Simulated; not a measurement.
# Rf⁴⁺ in [Hg] 5f14 6p4 6f2: an all-electron calculation

What are the levels of the rutherfordium ion Rf4+, how large are its shells, and how does its energy divide?

The numbers are computed with a radial shooting solver on a logarithmic mesh, Libxc functionals (Dirac Kohn-Sham, OLYP, spin-unpolarised, spherical densities, finite nucleus; open shells are shared between the two j in proportion to 2j + 1), except any that are marked as measured or tabulated.

### Step 1. The system

```
element            : rutherfordium (Z = 104)
charge             : +4
electrons          : 100
configuration      : [Hg] 5f14 6p4 6f2
nuclear rms radius : 5.9532 fm
```

The outer shells:

Rf⁴⁺
```
[Hg] core
5f [↑↓][↑↓][↑↓][↑↓][↑↓][↑↓][↑↓]
6p [↑↓][↑ ][↑ ]
6f [↑ ][↑ ][  ][  ][  ][  ][  ]
```

In the logs a row gives level, spin channel, occupation and eigenvalue; Etot, Ekin, Encl (electron-nucleus), Eh (Hartree) and Exc are energies, all in hartree; err is the last residual, it the number of iterations.

### Step 2. The calculation

Settings of this run:

```text
Z 104
configuration [Hg] 5f14 6p4 6f2
relativity Dirac
functional optx,lyp
spin unpolarised
j_filling average
nucleus finite rms 5.9532 fm
c 137.035999084
```

On the command line:

```sh
> python run_ks.py task.json out
```

The same process makes all the runs of this session.

Log:

```text
1s1/2   1   2.0000       -5775.61644986
2s1/2   1   2.0000       -1135.16981626
2p1/2   1   2.0000       -1101.77048380
2p3/2   1   4.0000        -837.55505292
3s1/2   1   2.0000        -298.90910097
3p1/2   1   2.0000        -283.06703190
3p3/2   1   4.0000        -220.25883813
3d3/2   1   4.0000        -195.42665100
3d5/2   1   6.0000        -183.74548645
4s1/2   1   2.0000         -82.90767467
4p1/2   1   2.0000         -75.39082229
4p3/2   1   4.0000         -58.02923773
4d3/2   1   4.0000         -46.22921313
4d5/2   1   6.0000         -43.22156080
4f5/2   1   6.0000         -27.65930205
4f7/2   1   8.0000         -26.80374026
5s1/2   1   2.0000         -21.15674920
5p1/2   1   2.0000         -17.95799033
5p3/2   1   4.0000         -13.29845167
5d3/2   1   4.0000          -8.62842890
5d5/2   1   6.0000          -7.94720423
5f5/2   1   6.0000          -2.68896378
5f7/2   1   8.0000          -2.57403880
6s1/2   1   2.0000          -4.78683158
6p1/2   1   1.3333          -3.75542606
6p3/2   1   2.6667          -2.90811609
6f5/2   1   0.8571          -0.74195536
6f7/2   1   1.1429          -0.73545454
Etot -38717.29050616812
Ekin 51355.04546517246
Encl -103418.68845410203
Eh 13962.031832350724
Exc -615.67934958928
err 1.100865940290203e-08
it 16
```

Run time: 0.29 s. Hardware: 1 thread of Arm Neoverse N1, shared host; peak memory 0.24 GiB.

Residual by iteration: 3.8e+01, 1.9e+01, 2.4e+00, 1.3e+00, 3.0e-01, 5.2e-02, 1.8e-03, 3.0e-03, 7.3e-04, 3.3e-04, 3.3e-05, 1.8e-05, 1.2e-07, 9.5e-08, 1.1e-08, 1.1e-08.

### Step 3. Orbitals and density

Radial moments (bohr):

```csv
level,occupation,energy (eV),<r>,outermost maximum (interpolated),90 % within,nodes
1s1/2,2,-157163,0.01125,0.00636,0.0212,0
2s1/2,2,-30890,0.04625,0.0398,0.0741,1
2p1/2,2,-29981,0.03662,0.0271,0.0632,0
2p3/2,4,-22791,0.04863,0.0378,0.0792,0
3s1/2,2,-8133.7,0.1214,0.113,0.180,2
3p1/2,2,-7702.6,0.1130,0.104,0.172,1
3p3/2,4,-5993.5,0.1344,0.125,0.202,1
3d3/2,4,-5317.8,0.1150,0.0948,0.179,0
3d5/2,6,-5000.0,0.1211,0.100,0.187,0
4s1/2,2,-2256.0,0.2612,0.251,0.374,3
4p1/2,2,-2051.5,0.2574,0.246,0.374,2
4p3/2,4,-1579.1,0.2976,0.285,0.429,2
4d3/2,4,-1258.0,0.2902,0.271,0.429,1
4d5/2,6,-1176.1,0.3014,0.281,0.444,1
4f5/2,6,-752.65,0.2823,0.233,0.432,0
4f7/2,8,-729.37,0.2876,0.237,0.439,0
5s1/2,2,-575.70,0.5257,0.506,0.741,4
5p1/2,2,-488.66,0.5387,0.514,0.765,3
5p3/2,4,-361.87,0.6221,0.590,0.883,3
5d3/2,4,-234.79,0.6723,0.619,0.974,2
5d5/2,6,-216.25,0.6997,0.642,1.01,2
6s1/2,2,-130.26,1.123,1.04,1.58,5
6p1/2,1.33333,-102.19,1.217,1.11,1.73,4
6p3/2,2.66667,-79.134,1.431,1.30,2.03,4
5f5/2,6,-73.170,0.8968,0.733,1.39,1
5f7/2,8,-70.043,0.9195,0.748,1.42,1
6f5/2,0.857143,-20.190,3.322,3.00,4.83,2
6f7/2,1.14286,-20.013,3.363,3.05,4.88,2
```

The radial density on a logarithmic grid:

```csv
r (bohr),4πr²ρ (e/bohr)
0.000482,19.23
0.000780,34.68
0.00125,58.97
0.00202,94.58
0.00324,136.3
0.00523,169.8
0.00846,171.8
0.0136,151.7
0.0219,170.4
0.0354,207.3
0.0568,171.9
0.0918,204.5
0.147,151.6
0.238,157.9
0.384,73.52
0.616,57.71
0.995,26.72
1.61,6.167
2.58,0.9588
4.17,0.4491
6.68,0.02595
```

Slater integrals of the outer shells (eV):

```csv
integral,shells,value
F0,"6f7/2, 6f7/2",7.290
F2,"6f7/2, 6f7/2",3.992
F4,"6f7/2, 6f7/2",2.690
F6,"6f7/2, 6f7/2",2.001
F0,"6f7/2, 6f5/2",7.334
F2,"6f7/2, 6f5/2",4.013
F4,"6f7/2, 6f5/2",2.701
F6,"6f7/2, 6f5/2",2.009
G0,"6f7/2, 6f5/2",7.327
G2,"6f7/2, 6f5/2",4.011
```

X-ray form factor f at sin θ/λ (1/Å): 0.05: 98.91, 0.15: 92.53, 0.25: 84.28, 0.4: 71.25, 0.6: 57.25, 1: 40.98, 1.5: 29.75.

### Step 4. Results

```
                        quantity                   value
                    total energy     -38717.2905 hartree
exchange-correlation share of it                  1.59 %
                            −T/E                  1.3264
          highest occupied level       6f7/2, -20.013 eV
    most extended occupied level  6f7/2, <r> = 3.36 bohr
 radius at density 0.001 e/bohr³               4.70 bohr
    maxima of the radial density                       5
```

What this shows: 6 principal shells are occupied and 5 maxima appear in the radial density; where shells overlap, one shows as a shoulder or not at all. Relativity lifts −T/E to 1.326. This is not the tabulated ground configuration, so its levels and sizes aren't those of the ground state, and no measured value stands beside it.
